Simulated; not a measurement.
# CH5BCl2O: the cost of one run

Computed with an electronic-structure code, Gaussian basis. Level: the settings change from run to run.

### 1 The molecule

An earlier PBE0-D4 in a triple-zeta def2 set relaxation fixed the geometry.

SMILES `C[B-]([OH2+])(Cl)Cl`, 10 atoms, charge 0, spin multiplicity 1.

Atoms are counted from 1 here; the program's logs count them from 0.

Bond lengths: C1–B2 1.570 Å, C1–H6 1.093 Å, C1–H7 1.093 Å, C1–H8 1.093 Å, B2–O3 1.679 Å, B2–Cl4 1.839 Å, B2–Cl5 1.839 Å, O3–H9 0.970 Å, O3–H10 0.970 Å. Angles: B2–C1–H6 109.7°, B2–C1–H7 111.7°, B2–C1–H8 111.7°, H6–C1–H7 107.5°, H6–C1–H8 107.5°, H7–C1–H8 108.5°, C1–B2–O3 107.6°, C1–B2–Cl4 115.8°, C1–B2–Cl5 115.8°, O3–B2–Cl4 101.0°, O3–B2–Cl5 101.0°, Cl4–B2–Cl5 113.0°, B2–O3–H9 105.3°, B2–O3–H10 105.4°, H9–O3–H10 107.8°.

### 2 r2SCANh/def2-TZVPD

Options: multiplicity 3, coordinates scaled by 1.25, a point charge of -1.00 e beside it, D3(BJ) dispersion, the search for lower states set to light.

File in.yaml:

```yaml
crystal:
  periodic: [false, false, false]
  atoms:
    - {symbol: C, position_ang: [-1.429651, -0.749477, 0.168278]}
    - {symbol: B, position_ang: [0.058338, 0.341118, -0.500793]}
    - {symbol: O, position_ang: [1.645363, 0.151254, 0.860252]}
    - {symbol: Cl, position_ang: [1.050645, -0.397851, -2.438268]}
    - {symbol: Cl, position_ang: [-0.274698, 2.615587, -0.473007]}
    - {symbol: H, position_ang: [-2.490342, -0.657499, -0.687262]}
    - {symbol: H, position_ang: [-1.853668, -0.325803, 1.396235]}
    - {symbol: H, position_ang: [-1.087273, -2.069220, 0.258813]}
    - {symbol: H, position_ang: [2.582461, -0.254804, 0.205968]}
    - {symbol: H, position_ang: [1.902700, 1.282694, 1.213409]}
basis:
  gaussian: {orbitals: def2-TZVPD, point_charges: [{charge: -1.00, position_ang: [5.586, -0.706, 0.186]}]}
magnetization: {spin_polarized: true, initial_magnetization: 2}
hamiltonian: {xc: {name: r2SCANh}, dispersion: d3bj}
scf: {lower_state_search: light}
output: {forces: true}
```

On the command line:

```sh
$ dft run in.yaml --threads 2 --pin off --events-out ev --progress --plain --max-ram 22528MiB --backend cpu
```

What time and memory should one allow on 2 threads of AMD EPYC 7R13, shared host?

About 2.8 min, with a peak of 1.4 GiB.
